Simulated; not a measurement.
# CO2 (CO2-I): the structure under pressure, part 2 of 4

Aim: for CO2 (CO2-I), follow the structure under pressure.

DFT LDA, scalar-relativistic, plane waves, PAW. The steps go on from the part before.

## 3. Cell and atoms relaxed at 10 GPa

It takes the final geometry of step 2.

input.yaml reads:

```yaml
crystal:
  lattice:
    - [4.9947200941, 0.0, 0.0]
    - [0.0, 4.9947200941, 0.0]
    - [0.0, 0.0, 4.9947200941]
  atoms:
    - { symbol: C, position: [0.0, 0.0, 0.0] }
    - { symbol: C, position: [0.5, 0.0, 0.5] }
    - { symbol: C, position: [0.5, 0.5, 0.0] }
    - { symbol: C, position: [0.0, 0.5, 0.5] }
    - { symbol: O, position: [0.1337878411, 0.1337878411, 0.1337878411] }
    - { symbol: O, position: [0.8662121589, 0.8662121589, 0.8662121589] }
    - { symbol: O, position: [0.3662121589, 0.8662121589, 0.6337878411] }
    - { symbol: O, position: [0.6337878411, 0.1337878411, 0.3662121589] }
    - { symbol: O, position: [0.6337878411, 0.3662121589, 0.8662121589] }
    - { symbol: O, position: [0.3662121589, 0.6337878411, 0.1337878411] }
    - { symbol: O, position: [0.8662121589, 0.6337878411, 0.3662121589] }
    - { symbol: O, position: [0.1337878411, 0.3662121589, 0.6337878411] }
scf:
  occupations: { method: fixed }
output:
  forces: true
  stress: true
  eigenvalues: true
hamiltonian:
  xc: lda
basis:
  ecutwfc: 600
kpoints:
  mp_grid: { grid: [4, 4, 4] }
relax:
  f_tol: 0.003
  max_steps: 60
  cell: { stress_tol: 0.03, p_target: 10 }
```

On the command line:

```console
> dft run input.yaml --threads 3 --pin off --max-ram 8192MiB --backend cpu --events-out ev --progress --plain --runs-dir out
```

What it wrote:

```text
Warning: RAYON_NUM_THREADS=3 ignored (pool sized by the plan → 3); use --threads N
Engine: dft, aarch64-unknown-linux-gnu
Pseudopotentials: kind: paw
Pseudopotential: C, paw, valence charge 4, recommended cutoff 420 eV (normal), C.paw
Pseudopotential: O, paw, valence charge 6, recommended cutoff 420 eV (normal), O.paw
Functional definition: SPW92
  exchange = slater_x
  correlation = pw_c
Crystal: 12 atoms, lattice volume = 124.604 Å³
Basis set: ecut = 600 eV, 4139 PW (Γ)
Bands: 44, of which v1, the nominal top of the filled ones, is band 32 counted from 1 (31 counted from 0)
Symmetry: 24 space group operations
Space group: Pa-3 (ITA 205), of the structure as read, at distance tolerance 5.0e-5 Å
k-points: 11 of 64
Non-local potential: C, projectors of the file, l = 0: 2, l = 1: 2, l = 2: 1
Non-local potential: O, projectors of the file, l = 0: 2, l = 1: 2, l = 2: 1
PAW form: soft (Blöchl's): semilocal exchange-correlation on the pseudo side does not see the compensation charge
PAW frozen core: C, regenerated for the run's functional, and the local potential with it (the file was generated under x = pbe(κ = 0.804, μ = 0.2195149727645171), c = pbe(β = 0.06672455060314922))
PAW frozen core: O, regenerated for the run's functional, and the local potential with it (the file was generated under x = pbe(κ = 0.804, μ = 0.2195149727645171), c = pbe(β = 0.06672455060314922))
PAW one-centre angular grid: C, 110 points (default); XC on 64 Gauss nodes
PAW one-centre angular grid: O, 110 points (default); XC on 64 Gauss nodes
Initial density: superposition of atomic densities (neutral atoms: chi_scale 0, normalization atom), corrected by the library's trained network
Initial wavefunctions: pseudopotential atomic-orbital guess
Functional: x = slater, c = lda
SCF iter   1: F=—  HF=-5408.064285 eV  |F-HF|=—  |Δ(HF+E_count)|=         —  Δρ=1.79e-2  dr2=3.10e-1  ethr=1.77e-3  ⟨swp⟩=5.4  Hψ=1908  notcnv=0  defer=100
preconditioner: auto → Resta (q_TF=auto, 2.442 Å⁻¹)  ε∞=3.6  [insulator: Δε(μ)=7.069 eV  Ē_g=16.431 eV  n_scr=26 (ndim 8)  ℏωp=26.6 eV  f_vac=0.045  ε∞_Penn≈3.6]
SCF iter   2: F=—  HF=-5407.985505 eV  |F-HF|=—  |Δ(HF+E_count)|=   7.88e-2  Δρ=5.22e-3  dr2=1.87e-2  ethr=4.84e-4  ⟨swp⟩=2.5  Hψ=914  notcnv=0  defer=102
SCF iter   3: F=—  HF=-5407.982013 eV  |F-HF|=—  |Δ(HF+E_count)|=   3.49e-3  Δρ=2.62e-3  dr2=5.60e-3  ethr=2.92e-5  ⟨swp⟩=2.7  Hψ=798  notcnv=0  defer=102
SCF iter   4: F=—  HF=-5407.981084 eV  |F-HF|=—  |Δ(HF+E_count)|=   9.29e-4  Δρ=7.42e-4  dr2=5.61e-4  ethr=8.75e-6  ⟨swp⟩=2.0  Hψ=469  notcnv=0  defer=102
SCF iter   5: F=—  HF=-5407.981043 eV  |F-HF|=—  |Δ(HF+E_count)|=   4.15e-5  Δρ=1.47e-4  dr2=1.24e-5  ethr=8.77e-7  ⟨swp⟩=2.0  Hψ=712  notcnv=0  defer=78
SCF iter   6: F=—  HF=-5407.981043 eV  |F-HF|=—  |Δ(HF+E_count)|=   8.41e-8  Δρ=2.36e-5  dr2=6.72e-7  ethr=1.93e-8  ⟨swp⟩=2.1  Hψ=726  notcnv=0  defer=44
SCF iter   7: F=-5407.981043 eV  HF=-5407.981043 eV  |F-HF|=8.30e-9  |Δ(HF+E_count)|=   3.31e-7  Δρ=4.78e-6  dr2=2.16e-8  ethr=1.56e-10  ⟨swp⟩=11.5  Hψ=2563  notcnv=0
SCF 1 converged in 7 iterations: F = -5407.981043 eV  dr2 = 2.16e-8
relax step   1: F+E_penalty+E_count = -5407.98104312 eV  Δ(F+E_penalty+E_count) = +0.000e0 eV  max|allowed force component| = 2.063e-3 eV/Å  Δτ_max = 0.0000 Å  P = +5.003 GPa  Ω = 124.604 Å³  (7 SCF iters, dr2 threshold 1.00e-7 eV, accepted)
Crystal: 12 atoms, lattice volume = 106.957 Å³
Basis set: ecut = 600 eV, 3575 PW (Γ)
Initial density: handed on by an earlier stage of this run
Initial wavefunctions: those handed on with the density
iter 1 solved again at ethr=4.62e-4 eV; its pass at ethr=3.10e-3 eV (dr2=2.96e-1 eV) is discarded
SCF iter   1: F=—  HF=-5407.033006 eV  |F-HF|=—  |Δ(HF+E_count)|=         —  Δρ=2.03e-2  dr2=2.87e-1  ethr=4.62e-4  ⟨swp⟩=1.7  Hψ=2096  notcnv=0  defer=65
preconditioner: auto → Resta (q_TF=auto, 2.504 Å⁻¹)  ε∞=3.9  [insulator: Δε(μ)=6.999 eV  Ē_g=17.010 eV  n_scr=26 (ndim 8)  ℏωp=28.7 eV  f_vac=0.011  ε∞_Penn≈3.9]
SCF iter   2: F=—  HF=-5406.946345 eV  |F-HF|=—  |Δ(HF+E_count)|=   8.67e-2  Δρ=9.45e-3  dr2=4.38e-2  ethr=4.49e-4  ⟨swp⟩=2.0  Hψ=731  notcnv=0  defer=102
SCF iter   3: F=—  HF=-5406.933509 eV  |F-HF|=—  |Δ(HF+E_count)|=   1.28e-2  Δρ=3.33e-3  dr2=7.40e-3  ethr=6.84e-5  ⟨swp⟩=2.0  Hψ=815  notcnv=0  defer=103
SCF iter   4: F=—  HF=-5406.931688 eV  |F-HF|=—  |Δ(HF+E_count)|=   1.82e-3  Δρ=6.72e-4  dr2=2.28e-4  ethr=1.16e-5  ⟨swp⟩=2.2  Hψ=770  notcnv=0  defer=103
SCF iter   5: F=—  HF=-5406.931746 eV  |F-HF|=—  |Δ(HF+E_count)|=   5.80e-5  Δρ=1.12e-4  dr2=6.93e-6  ethr=3.57e-7  ⟨swp⟩=2.6  Hψ=698  notcnv=0  defer=45
SCF iter   6: F=-5406.931749 eV  HF=-5406.931749 eV  |F-HF|=4.11e-8  |Δ(HF+E_count)|=   2.90e-6  Δρ=2.29e-5  dr2=2.15e-7  ethr=1.87e-9  ⟨swp⟩=10.5  Hψ=2472  notcnv=0
SCF 2 converged in 6 iterations: F = -5406.931749 eV  dr2 = 2.15e-7
relax step   2: F+E_penalty+E_count = -5406.93174929 eV  Δ(F+E_penalty+E_count) = +1.049e0 eV  max|allowed force component| = 1.960e-3 eV/Å  Δτ_max = 0.0560 Å  P = +15.752 GPa  Ω = 106.957 Å³  energy of the carried Pulay correction = +4.102e-3 eV  (6 SCF iters, dr2 threshold 1.20e-6 eV, accepted)
Crystal: 12 atoms, lattice volume = 115.705 Å³
Basis set: ecut = 600 eV, 3887 PW (Γ)
iter 1 solved again at ethr=1.62e-4 eV; its pass at ethr=3.10e-3 eV (dr2=1.04e-1 eV) is discarded
SCF iter   1: F=—  HF=-5407.632450 eV  |F-HF|=—  |Δ(HF+E_count)|=         —  Δρ=1.11e-2  dr2=1.02e-1  ethr=1.62e-4  ⟨swp⟩=1.0  Hψ=2228  notcnv=0  defer=73
preconditioner: auto → Resta (q_TF=auto, 2.472 Å⁻¹)  ε∞=3.8  [insulator: Δε(μ)=7.033 eV  Ē_g=16.649 eV  n_scr=26 (ndim 8)  ℏωp=27.6 eV  f_vac=0.030  ε∞_Penn≈3.8]
SCF iter   2: F=—  HF=-5407.602354 eV  |F-HF|=—  |Δ(HF+E_count)|=   3.01e-2  Δρ=5.15e-3  dr2=1.51e-2  ethr=1.59e-4  ⟨swp⟩=2.0  Hψ=768  notcnv=0  defer=103
SCF iter   3: F=—  HF=-5407.598056 eV  |F-HF|=—  |Δ(HF+E_count)|=   4.30e-3  Δρ=1.90e-3  dr2=2.88e-3  ethr=2.35e-5  ⟨swp⟩=2.3  Hψ=784  notcnv=0  defer=103
SCF iter   4: F=—  HF=-5407.597401 eV  |F-HF|=—  |Δ(HF+E_count)|=   6.54e-4  Δρ=3.87e-4  dr2=8.96e-5  ethr=4.50e-6  ⟨swp⟩=2.2  Hψ=766  notcnv=0  defer=103
SCF iter   5: F=—  HF=-5407.597424 eV  |F-HF|=—  |Δ(HF+E_count)|=   2.25e-5  Δρ=6.47e-5  dr2=2.93e-6  ethr=1.40e-7  ⟨swp⟩=2.7  Hψ=756  notcnv=0  defer=44
SCF iter   6: F=-5407.597425 eV  HF=-5407.597425 eV  |F-HF|=3.35e-8  |Δ(HF+E_count)|=   1.13e-6  Δρ=1.77e-5  dr2=1.31e-7  ethr=1.87e-9  ⟨swp⟩=10.2  Hψ=2301  notcnv=0
SCF 3 converged in 6 iterations: F = -5407.597425 eV  dr2 = 1.31e-7
relax step   3: F+E_penalty+E_count = -5407.59742480 eV  Δ(F+E_penalty+E_count) = -6.657e-1 eV  max|allowed force component| = 2.695e-2 eV/Å  Δτ_max = 0.0284 Å  P = +9.028 GPa  Ω = 115.705 Å³  energy of the carried Pulay correction = +1.993e-3 eV  (6 SCF iters, dr2 threshold 1.20e-6 eV, accepted)
[... 9 lines left out ...]
relax step   4: F+E_penalty+E_count = -5407.53043769 eV  Δ(F+E_penalty+E_count) = +6.699e-2 eV  max|allowed force component| = 1.384e-2 eV/Å  Δτ_max = 0.0034 Å  P = +9.804 GPa  Ω = 114.576 Å³  energy of the carried Pulay correction = +2.257e-3 eV  (5 SCF iters, dr2 threshold 1.20e-6 eV, accepted)
[... 8 lines left out ...]
relax step   5: F+E_penalty+E_count = -5407.52874218 eV  Δ(F+E_penalty+E_count) = +1.696e-3 eV  max|allowed force component| = 4.846e-2 eV/Å  Δτ_max = 0.0009 Å  P = +10.249 GPa  Ω = 114.552 Å³  energy of the carried Pulay correction = +2.262e-3 eV  (4 SCF iters, dr2 threshold 9.64e-8 eV, rejected (line search))
[... 11 lines left out ...]
relax step   6: F+E_penalty+E_count = -5407.52800741 eV  Δ(F+E_penalty+E_count) = +2.430e-3 eV  max|allowed force component| = 1.013e-3 eV/Å  Δτ_max = 0.0001 Å  P = +9.917 GPa  Ω = 114.536 Å³  energy of the carried Pulay correction = +2.266e-3 eV  (7 SCF iters, accepted)
[... 8 lines left out ...]
relax step   7: F+E_penalty+E_count = -5407.52042004 eV  Δ(F+E_penalty+E_count) = +7.587e-3 eV  max|allowed force component| = 6.419e-5 eV/Å  Δτ_max = 0.0004 Å  P = +10.001 GPa  Ω = 114.414 Å³  energy of the carried Pulay correction = +2.295e-3 eV  (4 SCF iters, dr2 threshold 1.71e-8 eV, accepted)
Initial wavefunctions: pseudopotential atomic-orbital guess (no wavefunctions were taken with the density)
iter 1 solved again at ethr=1.53e-7 eV; its pass at ethr=3.10e-3 eV (dr2=9.78e-5 eV) is discarded
SCF iter   1: F=—  HF=-5407.518183 eV  |F-HF|=—  |Δ(HF+E_count)|=         —  Δρ=1.25e-4  dr2=1.27e-6  ethr=1.53e-7  ⟨swp⟩=3.4  Hψ=3047  notcnv=0  defer=106
preconditioner: auto → Resta (q_TF=auto, 2.477 Å⁻¹)  ε∞=3.8  [insulator: Δε(μ)=7.070 eV  Ē_g=16.739 eV  n_scr=26 (ndim 8)  ℏωp=27.8 eV  f_vac=0.025  ε∞_Penn≈3.8]
SCF iter   2: F=—  HF=-5407.518186 eV  |F-HF|=—  |Δ(HF+E_count)|=   3.53e-6  Δρ=6.47e-5  dr2=3.41e-7  ethr=1.99e-9  ⟨swp⟩=2.2  Hψ=635  notcnv=0  defer=85
SCF iter   3: F=—  HF=-5407.518187 eV  |F-HF|=—  |Δ(HF+E_count)|=   4.65e-7  Δρ=1.52e-6  dr2=1.93e-9  ethr=5.33e-10  ⟨swp⟩=1.2  Hψ=456  notcnv=0  defer=85
SCF iter   4: F=—  HF=-5407.518187 eV  |F-HF|=—  |Δ(HF+E_count)|=  3.73e-10  Δρ=6.04e-7  dr2=1.56e-10  ethr=3.01e-12  ⟨swp⟩=2.3  Hψ=797  notcnv=0  defer=85
SCF iter   5: F=-5407.518187 eV  HF=-5407.518187 eV  |F-HF|=4.55e-12  |Δ(HF+E_count)|=  2.82e-11  Δρ=1.51e-7  dr2=2.48e-11  ethr=1.00e-12  ⟨swp⟩=11.8  Hψ=2589  notcnv=0
SCF 8 converged in 5 iterations: F = -5407.518187 eV  dr2 = 2.48e-11
relax step   8: F+E_penalty+E_count = -5407.51818689 eV  Δ(F+E_penalty+E_count) = +2.233e-3 eV  max|allowed force component| = 1.029e-3 eV/Å  Δτ_max = 0.0000 Å  P = +10.005 GPa  Ω = 114.414 Å³  stress off target by 4.80e-3 GPa  SCF on the basis re-selected at this cell (its energy is not comparable with the rows above)  (5 SCF iters)
basis re-selected at this cell: Δ(F+E_penalty+E_count) = +2.233e-3 eV, ΔP = +0.004 GPa vs the last step (what re-selecting the basis moved, of the pressure what is left beyond the Pulay correction that the steps carried, after the strain that the cell walked since its last selection, with what the two solves' SCF thresholds leave and, on support functions, any second-order correction that the steps lacked; it is no measure of the basis error at this ecutwfc). This SCF's stress stands 4.80e-3 GPa from its target on what of the cell is left free (relax.cell.stress_tol is 3.00e-2 GPa) and its largest allowed force component is 1.03e-3 eV/Å (relax.f_tol is 3.00e-3 eV/Å): within both
SCF converged after 5 iterations
Free energy (F): -5407.518187 eV
Harris-Foulkes:  -5407.518187 eV  (|F-HF|=4.55e-12)
Internal energy: -5407.518187 eV  (E = F + TS)
E sigma→0 (E₀):  -5407.518187 eV
Fermi energy:    1.704365 eV
--- Per-component energies (eV) ---
  E_band       = -384.372531
  E_kinetic    = 1747.371058
  E_local      = -3732.768714  (includes V_loc(G=0)·N_el)
  E_nonlocal   = 525.765082
  E_hartree    = 1184.456059
  E_xc         = -754.895122
  E_vxc        = -962.170788  (∫ρ·V_xc dr)
  E_paw        = -1550.062822  (= ΣΔE_a)
  E_vpaw       = -331.486010  (= ΣTr[D̂ρ^β])
  E_aug_tail   = 0.004963  (compensation charges beyond the density's cutoff)
  E_ewald      = -2828.415392
  E_core_change = 1.026702  (= ΣΔE_core)
  E_smearing   = -0.000000  (= −TS)
  E_closure    = 0.000000  (closes the sum)
  Σ components = -5407.518187   (vs F -5407.518187, Δ=0.00e0)
--- Forces (eV/Å), atoms counted from 1 ---
  atom   1  C      0.00000000     0.00000000     0.00000000
  atom   2  C      0.00000000     0.00000000    -0.00000000
  atom   3  C     -0.00000000    -0.00000000     0.00000000
  atom   4  C      0.00000000     0.00000000    -0.00000000
  atom   5  O      0.00102895     0.00102895     0.00102895
  atom   6  O     -0.00102895    -0.00102895    -0.00102895
  atom   7  O     -0.00102895    -0.00102895     0.00102895
  atom   8  O      0.00102895     0.00102895    -0.00102895
  atom   9  O      0.00102895    -0.00102895    -0.00102895
  atom  10  O     -0.00102895     0.00102895     0.00102895
  atom  11  O     -0.00102895     0.00102895    -0.00102895
  atom  12  O      0.00102895    -0.00102895     0.00102895
  max |Σ_I F_I| component: 3.47e-18 eV/Å
--- Stress (GPa, compression-positive) ---
       10.004799       0.000000       0.000000
        0.000000      10.004799      -0.000000
        0.000000      -0.000000      10.004799
  P = ⅓ Tr σ = 10.0048 GPa (100.048 kbar)
--- Band table (eV; the first three rows and the last of 11) ---
  k-point 0: bands = ["-19.7108", "-18.7588", "-18.7588", "-18.7588", "-18.1406", "-18.1406", "-18.1406", "-17.8701", "-4.7494", "-4.7494", "-4.7494", "-4.2412", "-4.2412", "-4.2412", "-3.4761", "-3.1549", "-3.1549", "-2.5080", "-2.4405", "-2.4405", "-2.4405", "-1.2233", "-1.2233", "-1.2233", "-0.3703", "-0.3703", "-0.3703", "1.1700", "1.1700", "1.1700", "1.7044", "1.7044", "9.0376", "9.0376", "9.0376", "9.2037", "9.8111", "9.8111", "10.8884", "10.8884", "10.8884", "13.8071", "13.8071", "13.8071"]
  k-point 1: bands = ["-19.6005", "-18.9503", "-18.7583", "-18.7581", "-18.1169", "-18.1002", "-18.0941", "-17.9090", "-4.8847", "-4.8267", "-4.7239", "-4.5532", "-3.9262", "-3.9134", "-3.6205", "-3.2255", "-2.9019", "-2.7311", "-2.5387", "-2.5325", "-2.2601", "-1.4989", "-1.4866", "-1.3767", "-0.0642", "0.0343", "0.1474", "1.1199", "1.1362", "1.3326", "1.4021", "1.6831", "8.9173", "9.1177", "9.2040", "9.4523", "9.8022", "9.9228", "10.5045", "10.6785", "10.7283", "12.9375", "14.0929", "14.1246"]
  k-point 2: bands = ["-19.3077", "-19.3077", "-18.7576", "-18.7576", "-18.0788", "-18.0788", "-18.0039", "-18.0039", "-4.8697", "-4.8697", "-4.7767", "-4.7767", "-3.6876", "-3.6876", "-3.3879", "-3.3879", "-3.0760", "-3.0760", "-2.3764", "-2.3764", "-1.9787", "-1.9787", "-1.6407", "-1.6407", "0.6338", "0.6338", "0.6640", "0.6640", "0.9438", "0.9438", "1.5724", "1.5724", "8.9569", "8.9569", "9.4530", "9.4530", "9.9650", "9.9650", "10.4332", "10.4332", "11.3004", "11.3004", "14.4306", "14.4306"]
  k-point 10: bands = ["-19.0004", "-19.0004", "-19.0004", "-19.0004", "-18.0886", "-18.0886", "-18.0886", "-18.0886", "-4.8623", "-4.8623", "-4.8623", "-4.8623", "-4.0318", "-4.0318", "-4.0318", "-4.0318", "-1.8886", "-1.8886", "-1.8886", "-1.8886", "-1.7791", "-1.7791", "-1.7791", "-1.7791", "0.7486", "0.7486", "0.7486", "0.7486", "0.8957", "0.8957", "0.8957", "0.8957", "8.8663", "8.8663", "8.8663", "8.8663", "10.8086", "10.8086", "10.8086", "10.8086", "12.4341", "12.4341", "12.4341", "12.4341"]
--- Relaxed structure (7 steps of the walk, 6 accepted, 1 SCFs on fresh bases) ---
  F+E_penalty+E_count = -5407.51818689 eV   max|allowed force component| = 1.029e-3 eV/Å   (the final SCF, on the basis selected at the relaxed cell)
  cell:  # Å, volume = 114.4136 Å³
    - [4.854663983108018, 2.3913630142808177e-32, 1.0271626370065257e-33]
    - [2.5967955416821226e-32, 4.854663983108018, 0.0]
    - [0.0, 0.0, 4.854663983108017]
  atoms:
    - { symbol: C, position: [1.759168670245129e-19, 2.2385308271756895e-20, -1.1068291312146558e-19] }
    - { symbol: C, position: [0.5, 2.238530827175742e-20, 0.5] }
    - { symbol: C, position: [0.5, 0.5, -1.106829131214652e-19] }
    - { symbol: C, position: [1.7591686702451563e-19, 0.5, 0.5] }
    - { symbol: O, position: [0.13739784992770135, 0.13739784992770135, 0.13739784992770135] }
    - { symbol: O, position: [0.8626021500722986, 0.8626021500722986, 0.8626021500722987] }
    - { symbol: O, position: [0.36260215007229857, 0.8626021500722986, 0.6373978499277012] }
    - { symbol: O, position: [0.6373978499277012, 0.13739784992770135, 0.36260215007229857] }
    - { symbol: O, position: [0.6373978499277012, 0.36260215007229857, 0.8626021500722987] }
    - { symbol: O, position: [0.36260215007229857, 0.6373978499277012, 0.13739784992770135] }
    - { symbol: O, position: [0.8626021500722986, 0.6373978499277012, 0.36260215007229857] }
    - { symbol: O, position: [0.13739784992770135, 0.36260215007229857, 0.6373978499277012] }
```

Run time: 17 s. Hardware: 3 threads of Arm Neoverse V1, shared host; peak memory 0.48 GiB.

Relaxation path:

```csv
step,energy from step 1 (eV/cell),largest force component (eV/Å),pressure (GPa),volume (Å³)
1,0.0000,0.0021,5.00,124.60
2,1.0493,0.0020,15.75,106.96
3,0.3836,0.0269,9.03,115.70
4,0.4506,0.0138,9.80,114.58
5,0.4523,0.0485,10.25,114.55
6,0.4530,0.0010,9.92,114.54
7,0.4606,0.0001,10.00,114.41
8,0.4629,0.0010,10.00,114.41
```

Step 1 is the start. Step 8 repeats the geometry before it on a plane-wave basis chosen anew for that cell, so its energy need not be comparable with the rows above. Step 5 was tried and not accepted.

«Before» is this run's own start.

|  | before | after | change |
| --- | --- | --- | --- |
| a (Å) | 4.995 | 4.855 | -2.8 % |
| b (Å) | 4.995 | 4.855 | -2.8 % |
| c (Å) | 4.995 | 4.855 | -2.8 % |
| volume (Å³/atom) | 10.38 | 9.53 | -8.2 % |
| shortest distance (Å) | 1.157 | 1.155 | -0.2 % |
| space group (0.01 Å) | Pa-3 | Pa-3 | same |

Forces and stress were held to the start's 24 operations: a distortion of lower symmetry was not tested.

(Continued in part 3 of 4.)
